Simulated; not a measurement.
# RbNdF4: the cost of one run

Program: an electronic-structure code. Level of theory: DFT PBE, scalar-relativistic, plane waves, PAW; 4f electrons in the core of a trivalent norm-conserving potential. These are calculated values, not measurements.

1 further run of the same task is left out (it didn't finish).

**1. The structure to begin with**

The structure is cubic, space group F-43m (No. 216). The conventional cell has a = 7.534 Å, b = 7.534 Å, c = 7.534 Å, α = 90.00°, β = 90.00°, γ = 90.00°. Rb (site symmetry -43m) is surrounded by 12 F at 3.12 Å and 4 Nd at 3.26 Å. Nd (site symmetry -43m) is surrounded by 12 F at 3.13 Å and 4 Rb at 3.26 Å. F (site symmetry 3m) has 6 F at 2.64 to 2.69 Å and 3 Rb at 3.12 Å and 3 Nd at 3.13 Å in its first shell of neighbours.

As a file:

```
CELL_PARAMETERS angstrom
0.00000 3.76677 3.76677
3.76677 0.00000 3.76677
3.76677 3.76677 0.00000
ATOMIC_POSITIONS crystal
Rb 0.75000 0.75000 0.75000
Nd 0.00000 0.00000 0.00000
F 0.87153 0.37616 0.37616
F 0.37616 0.37616 0.37616
F 0.37616 0.87153 0.37616
F 0.37616 0.37616 0.87153
```

The cell is invented: species swapped into a database cell of TbCu4Ag (F-43m, No. 216), with Nd on the Tb sites, F on the Cu sites and Rb on the Ag sites. Lengths come from tabulated atomic sizes and are only a guess.

**2. A first look at the guess**

Contents of input.yaml:

```yaml
crystal:
  lattice:
    - [0.0, 3.76677394, 3.76677394]
    - [3.76677394, 0.0, 3.76677394]
    - [3.76677394, 3.76677394, 0.0]
  atoms:
    - { symbol: Rb, position: [0.75, 0.75, 0.75] }
    - { symbol: Nd, position: [0.0, 0.0, 0.0] }
    - { symbol: F, position: [0.87153172, 0.37615609, 0.37615609] }
    - { symbol: F, position: [0.37615609, 0.37615609, 0.37615609] }
    - { symbol: F, position: [0.37615609, 0.87153172, 0.37615609] }
    - { symbol: F, position: [0.37615609, 0.37615609, 0.87153172] }
basis:
  ecutwfc: 660
kpoints:
  mp_grid: { grid: [4, 4, 4] }
hamiltonian:
  xc: pbe
  pseudopotentials:
    kind: paw
    paw: { Nd: "pseudopotentials/pbe/nc/lanthanide_3plus/Nd.nc.paw" }
scf:
  occupations: { method: gaussian, width: 0.1 }
  lower_state_search: "off"
output:
  forces: true
  stress: true
  eigenvalues: true
```

The run is started by

```sh
> dft run input.yaml --threads 1 --pin off --max-ram 2560MiB --backend cpu --events-out ev --progress --plain --runs-dir out
```

Q: Estimate wall time and peak memory on 1 thread of Arm Neoverse V2, shared host.

About 4.9 s, with a peak of 0.34 GiB.
